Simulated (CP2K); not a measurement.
# GeF4 (tetrafluorogermane): a chain of runs, part 2 of 2

CP2K 2026.2. The steps go on from the part before.

### Step 4. The energy at RPA@PBE/pcseg-1 (density fitting, fft library FFTSG, minimax 1, quadrature points 10) (run 4)

molecule.xyz

```xyz
5

F     -0.445650     0.094790     1.609200
Ge     0.000290     0.000080     0.000400
F      1.262460    -1.085410    -0.160740
F     -1.300340    -0.518920    -0.916670
F      0.483230     1.509470    -0.532190
```

gas.inp

```
&GLOBAL
    PROJECT gas
    RUN_TYPE ENERGY
    PRINT_LEVEL MEDIUM
    PREFERRED_FFT_LIBRARY FFTSG
&END GLOBAL
&FORCE_EVAL
    METHOD Quickstep
    &DFT
        BASIS_SET_FILE_NAME ./pcseg_1.basis
        POTENTIAL_FILE_NAME POTENTIAL
        AUTO_BASIS RI_AUX MEDIUM
        SORT_BASIS EXP
        &QS
            METHOD GAPW
            EPS_DEFAULT 1.0E-10
        &END QS
        &MGRID
            CUTOFF 280
            REL_CUTOFF 50
            NGRIDS 4
        &END MGRID
        &POISSON
            PERIODIC NONE
            POISSON_SOLVER MULTIPOLE
        &END POISSON
        &SCF
            SCF_GUESS ATOMIC
            EPS_SCF 1.0E-06
            MAX_SCF 30
            &OT
                MINIMIZER DIIS
                PRECONDITIONER FULL_ALL
            &END OT
            &OUTER_SCF
                EPS_SCF 1.0E-06
                MAX_SCF 10
            &END OUTER_SCF
        &END SCF
        &XC
            &XC_FUNCTIONAL PBE
            &END XC_FUNCTIONAL
            &WF_CORRELATION
                &RI_RPA
                    QUADRATURE_POINTS 10
                    MINIMAX_QUADRATURE T
                    &HF
                        FRACTION 1
                        &SCREENING
                            EPS_SCHWARZ 1.0E-09
                        &END SCREENING
                        &MEMORY
                            MAX_MEMORY 1050
                        &END MEMORY
                    &END HF
                &END RI_RPA
                MEMORY 900
                &INTEGRALS
                    ERI_METHOD OS
                &END INTEGRALS
                &LOW_SCALING
                &END LOW_SCALING
            &END WF_CORRELATION
        &END XC
        &PRINT
            &MOMENTS
                PERIODIC F
                REFERENCE COM
                MAX_MOMENT 1
            &END MOMENTS
            &MO_CUBES
                NLUMO 5
                NHOMO -1
                WRITE_CUBE F
            &END MO_CUBES
            &HIRSHFELD OFF
            &END HIRSHFELD
        &END PRINT
    &END DFT
    &SUBSYS
        &CELL
            ABC 9.6 9.6 9.5
            PERIODIC NONE
        &END CELL
        &TOPOLOGY
            COORD_FILE_NAME molecule.xyz
            COORD_FILE_FORMAT XYZ
            &CENTER_COORDINATES
            &END CENTER_COORDINATES
        &END TOPOLOGY
        &KIND F
            BASIS_SET pcseg-1
            POTENTIAL ALL
        &END KIND
        &KIND Ge
            BASIS_SET pcseg-1
            POTENTIAL ALL
        &END KIND
    &END SUBSYS
&END FORCE_EVAL
```

On the command line:

```
$ OMP_NUM_THREADS=1 cp2k.psmp -i gas.inp -o gas.out
```

The log of the run:

```text
CP2K| version string:                                       CP2K version 2026.2
[...]
 GLOBAL| Method name                                                        CP2K
[...]
 GLOBAL| Run type                                                         ENERGY
[...]
 DFT| Spin restricted Kohn-Sham (RKS) calculation                            RKS
 DFT| Multiplicity                                                             1
[...]
 DFT| Charge                                                                   0
[...]
 FUNCTIONAL| PBE:
 QS| Method:                                                                GAPW
[...]
 QS| Density cutoff [a.u.]:                                                140.0
[...]
 QS| Relative density cutoff [a.u.]:                                        25.0
[...]
                             - Atoms:                                          5
[...]
                             - Spherical basis functions:                     83
[...]
 Number of electrons:                                                         68
[...]
     1 OT DIIS     0.15E+00    0.9     0.39217612     -2426.8177285894 -2.43E+03
[...]
     7 OT DIIS     0.15E+00    0.8     0.00000082     -2475.5115514797 -9.74E-09
  *** SCF run converged in     7 steps ***
[...]
  Overlap energy of the core charge distribution:               0.00002102296696
  Self energy of the core charge distribution:               -953.18886758447286
  Core Hamiltonian energy:                                  -1722.88108548293690
  Hartree energy:                                              98.86303440674513
  Exchange-correlation energy:                                -24.21033945542150
[...]
                     Mulliken Population Analysis
 #  Atom  Element  Kind  Atomic population                           Net charge
       1     F        1          9.381210                             -0.381210
       2     Ge       2         30.474396                              1.525604
       3     F        1          9.381425                             -0.381425
       4     F        1          9.381651                             -0.381651
       5     F        1          9.381319                             -0.381319
 # Total charge                             68.000000                 -0.000000
[...]
  Dipole moment [Debye]
    X=  0.4636187E-02 Y=  0.3495282E-02 Z=  0.7381271E-02  Total=      0.0093912
[...]
 HOMO - LUMO gap [eV] :    7.785888
[...]
 ENERGY| Total FORCE_EVAL ( QS ) energy [hartree]          -2473.993339868919520
[...]
```

It took 43 s on 1 thread of Intel Xeon 6975P-C (Granite Rapids), shared host; peak memory 0.81 GiB.

### Step 5. A single-point energy at RPA@PBE/pcseg-1 (density fitting, minimax 1, pw grid NS-HALFSPACE, quadrature points 10) (run 5)

molecule.xyz is that of step 4.

mol.inp

```
&FORCE_EVAL
    METHOD QS
    &DFT
        BASIS_SET_FILE_NAME ./pcseg_1.basis
        POTENTIAL_FILE_NAME POTENTIAL
        AUTO_BASIS RI_AUX MEDIUM
        SORT_BASIS EXP
        CHARGE 0
        MULTIPLICITY 1
        &QS
            METHOD GAPW
            EPS_DEFAULT 1.0E-10
            PW_GRID NS-HALFSPACE
        &END
        &MGRID
            CUTOFF 280
            REL_CUTOFF 50
            NGRIDS 4
        &END
        &POISSON
            PERIODIC NONE
            POISSON_SOLVER MULTIPOLE
        &END
        &SCF
            SCF_GUESS ATOMIC
            EPS_SCF 1.0E-06
            MAX_SCF 30
            &OT ON
                MINIMIZER DIIS
                PRECONDITIONER FULL_ALL
            &END
            &OUTER_SCF
                EPS_SCF 1.0E-06
                MAX_SCF 10
            &END
        &END
        &XC
            &XC_FUNCTIONAL PBE
            &END
            &WF_CORRELATION
                &RI_RPA
                    QUADRATURE_POINTS 10
                    MINIMAX_QUADRATURE T
                    &HF
                        FRACTION 1
                        &SCREENING
                            EPS_SCHWARZ 1.0E-09
                            SCREEN_ON_INITIAL_P F
                        &END
                        &INTERACTION_POTENTIAL
                            POTENTIAL_TYPE COULOMB
                        &END
                        &MEMORY
                            MAX_MEMORY 1050
                        &END
                    &END
                &END
                MEMORY 900
                &INTEGRALS
                    ERI_METHOD OS
                &END
                &LOW_SCALING
                &END
            &END
        &END
        &PRINT
            &MOMENTS
                PERIODIC F
                REFERENCE COM
                MAX_MOMENT 1
            &END
            &MO_CUBES
                NLUMO 5
                NHOMO -1
                WRITE_CUBE F
            &END
            &HIRSHFELD OFF
            &END
        &END
    &END
    &SUBSYS
        &CELL
            ABC [angstrom] 9.6 9.6 9.5
            PERIODIC NONE
        &END
        &TOPOLOGY
            COORD_FILE_NAME molecule.xyz
            COORD_FILE_FORMAT XYZ
            &CENTER_COORDINATES
            &END
        &END
        &KIND F
            BASIS_SET pcseg-1
            POTENTIAL ALL
        &END
        &KIND Ge
            BASIS_SET pcseg-1
            POTENTIAL ALL
        &END
    &END
&END

&GLOBAL
    PROJECT mol
    RUN_TYPE ENERGY
    PRINT_LEVEL MEDIUM
&END
```

On the command line:

```
$ OMP_NUM_THREADS=1 cp2k.psmp mol.inp > mol.out
```

The log of the run:

```text
CP2K| version string:                                       CP2K version 2026.2
[...]
 GLOBAL| Method name                                                        CP2K
[...]
 GLOBAL| Run type                                                         ENERGY
[...]
 DFT| Spin restricted Kohn-Sham (RKS) calculation                            RKS
 DFT| Multiplicity                                                             1
[...]
 DFT| Charge                                                                   0
[...]
 FUNCTIONAL| PBE:
 QS| Method:                                                                GAPW
[...]
 QS| Density cutoff [a.u.]:                                                140.0
[...]
 QS| Relative density cutoff [a.u.]:                                        25.0
[...]
                             - Atoms:                                          5
[...]
                             - Spherical basis functions:                     83
[...]
 Number of electrons:                                                         68
[...]
     1 OT DIIS     0.15E+00    1.0     0.39217110     -2426.8169443387 -2.43E+03
[...]
     8 OT DIIS     0.15E+00    1.0     0.00000068     -2475.5115549413  8.41E-10
  *** SCF run converged in     8 steps ***
[...]
  Overlap energy of the core charge distribution:               0.00002102296696
  Self energy of the core charge distribution:               -953.18886758447286
  Core Hamiltonian energy:                                  -1722.88108238215182
  Hartree energy:                                              98.86303393438469
  Exchange-correlation energy:                                -24.21033844198860
[...]
                     Mulliken Population Analysis
 #  Atom  Element  Kind  Atomic population                           Net charge
       1     F        1          9.380795                             -0.380795
       2     Ge       2         30.474379                              1.525621
       3     F        1          9.381659                             -0.381659
       4     F        1          9.381939                             -0.381939
       5     F        1          9.381228                             -0.381228
 # Total charge                             68.000000                  0.000000
[...]
  Dipole moment [Debye]
    X=  0.4202849E-02 Y=  0.8003529E-02 Z=  0.1446468E-01  Total=      0.0170572
[...]
 HOMO - LUMO gap [eV] :    7.785507
[...]
 ENERGY| Total FORCE_EVAL ( QS ) energy [hartree]          -2473.993344590327524
[...]
```

Wall time 50 s (1 thread of Intel Xeon 6975P-C (Granite Rapids), shared host); peak memory 0.92 GiB.

### Step 6. All runs side by side

```
run                                                                                                            level  fftw plan  extended fft lengths   energy (Eh)  dipole moment (D)  HOMO energy (eV)  LUMO energy (eV)  wall time
  1                            RPA@PBE/pcseg-1 (density fitting, fft library FFTW3, minimax 1, quadrature points 10)          –                     –  -2473.993340               0.01            -10.61             -2.82       33 s
  2         RPA@PBE/pcseg-1 (density fitting, fft library FFTW3, fftw plan MEASURE, minimax 1, quadrature points 10)    MEASURE                     –  -2473.993340               0.01            -10.61             -2.82       36 s
  3  RPA@PBE/pcseg-1 (density fitting, extended fft lengths yes, fft library FFTW3, minimax 1, quadrature points 10)          –                   yes  -2473.993340               0.01            -10.61             -2.82       32 s
  4                            RPA@PBE/pcseg-1 (density fitting, fft library FFTSG, minimax 1, quadrature points 10)          –                     –  -2473.993340               0.01            -10.61             -2.82       43 s
  5                         RPA@PBE/pcseg-1 (density fitting, minimax 1, pw grid NS-HALFSPACE, quadrature points 10)          –                     –  -2473.993345               0.02            -10.61             -2.82       50 s
```

### Step 7. Results

The summary covers parts 1 to 2.

| quantity | value |
| --- | --- |
| run 5, RPA@PBE/pcseg-1: total energy | -2473.99334 Eh |
| run 5, RPA@PBE/pcseg-1: dipole moment (of the density that the program reports) | 0.02 D |
| run 5, RPA@PBE/pcseg-1: HOMO energy (PBE Kohn–Sham orbitals) | -10.61 eV |
| run 5, RPA@PBE/pcseg-1: LUMO energy (PBE Kohn–Sham orbitals) | -2.82 eV |
| run 5, RPA@PBE/pcseg-1: HOMO–LUMO gap (PBE Kohn–Sham orbitals) | 7.79 eV |
| run 5, RPA@PBE/pcseg-1: RPA correlation energy | -1190.6 mEh |

**Reading.** Of the runs within 0.1 mEh of the first, run 3 is fastest: 32 s against 33 s. The total energy agrees within 0.001 eV over the runs. All runs together took 3.2 min, the longest 50 s.
